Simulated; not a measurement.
# AlI (charge +1): ladder of basis sets

The task is a ladder of basis sets, for AlI (charge +1).

All numbers are computed with an electronic-structure code through its Python package. The levels of theory stand in the script.

**1. The structure**

Bond lengths: Al1–I2 2.605 Å.

No structure file is read: the coordinates are typed or built in the script.

**2. The script**

The input, basis_ali.py:

```python
'''Basis-set convergence for AlI(+).'''

import logging
import sys
import warnings

import dft as az

logging.basicConfig(stream=sys.stdout, format='%(levelname)s:%(name)s:%(message)s')
log = logging.getLogger('ali')
log.setLevel(logging.INFO)

warnings.simplefilter('ignore', az.DeckWarning)

geometry_ang = [
    ('Al', (0.0, 0.0, 0.0)),
    ('I', (0.0, 0.0, 2.605)),
]
geometry = az.Crystal.molecule()
for symbol, xyz in geometry_ang:
    geometry = geometry.atom(symbol, xyz)

setup = geometry.calculation().functional('B3LYP').charge(1).spin('collinear', total=1)

energies = {}
for basis in ['def2-SVP', 'def2-SVPD', 'def2-TZVP', 'def2-TZVPP']:
    summary = setup.basis(gaussian=basis).run(threads=1).report
    size = summary['n_frozen'] + summary['n_occupied'][0] + summary['n_virtual'][0]
    energies[basis] = (summary['reference_energy_ev'] / 27.211386246, summary['free_energy_ev'] / 27.211386246)
    log.info(f'{basis:14s} {size:4d} orbitals  reference {energies[basis][0]:14.6f} Ha  total {energies[basis][1]:14.6f} Ha')

last = energies['def2-TZVPP'][1]
for basis, (_, total) in energies.items():
    log.info(f'{basis:14s} lies {27.211386 * (total - last):9.4f} eV above def2-TZVPP')
```

**3. What the engine is handed**

The engine receives this input (first run):

```yaml
crystal:
  periodic: [false, false, false]
  atoms:
    - { symbol: Al, position_ang: [0.0, 0.0, 0.0] }
    - { symbol: I, position_ang: [0.0, 0.0, 2.605] }
basis:
  gaussian:
    orbitals: def2-SVP
hamiltonian:
  xc: b3lyp
magnetization:
  spin_polarized: true
  initial_magnetization: 1.0
total_charge: 1.0
```

**4. The run**

On the command line:

```
> python basis_ali.py
```

Output:

```text
INFO:ali:def2-SVP         44 orbitals  reference    -539.882950 Ha  total    -539.882950 Ha
INFO:ali:def2-SVPD        59 orbitals  reference    -539.885559 Ha  total    -539.885559 Ha
INFO:ali:def2-TZVP        87 orbitals  reference    -539.981039 Ha  total    -539.981039 Ha
INFO:ali:def2-TZVPP       92 orbitals  reference    -539.981090 Ha  total    -539.981090 Ha
INFO:ali:def2-SVP       lies    2.6705 eV above def2-TZVPP
INFO:ali:def2-SVPD      lies    2.5995 eV above def2-TZVPP
INFO:ali:def2-TZVP      lies    0.0014 eV above def2-TZVPP
INFO:ali:def2-TZVPP     lies    0.0000 eV above def2-TZVPP
```

Wall time 20 s (1 thread of Arm Neoverse V1, shared host); peak memory 0.26 GiB.

**5. What changed from run to run**

The engine's inputs for the other runs:

Run 2, against run 1:

```diff
@@ -8 +8 @@
-    orbitals: def2-SVP
+    orbitals: def2-SVPD
```

Run 3, against run 1:

```diff
@@ -8 +8 @@
-    orbitals: def2-SVP
+    orbitals: def2-TZVP
```

Run 4, against run 1:

```diff
@@ -8 +8 @@
-    orbitals: def2-SVP
+    orbitals: def2-TZVPP
```

**6. Run by run**

The 4 runs, in the order started:

```
run       basis  energy (eV)  <S²>  SCF cycles  CPU time (s)
  1    def2-SVP  -14690.9635  0.76          37           3.3
  2   def2-SVPD  -14691.0345  0.76          36           4.9
  3   def2-TZVP  -14693.6326  0.76          35           5.6
  4  def2-TZVPP  -14693.6340  0.76          36           5.8
```

**7. Results**

| quantity | value |
| --- | --- |
| runs compared | 4 |
| change of the total from set to set | -0.071, -2.598, -0.001 eV |

Against def2-SVP: def2-SVPD -2.6 mHa, def2-TZVP -98.1 mHa and def2-TZVPP -98.1 mHa. The last step alone is -0.05 mHa (these two sets differ little on atoms other than hydrogen). From the first set to the last the time grows from 3.3 to 5.8 s. Reading the output:
- The drop along the ladder measures the basis error, and is no property of the molecule.
- The geometry is a force-field or estimated start, not a minimum of this method, and the last set is no limit. Much of the fall in a total is atomic energy, which cancels in bond and reaction energies.
- def2 sets replace the cores of elements past krypton by effective core potentials.
- The run takes the species as open-shell (spin multiplicity 2), which needn't be its ground state.
- b3lyp holds the VWN-RPA fit, as in Gaussian; the form of ORCA and Turbomole is b3lyp5.
- The spin state was assumed, and another may lie lower.
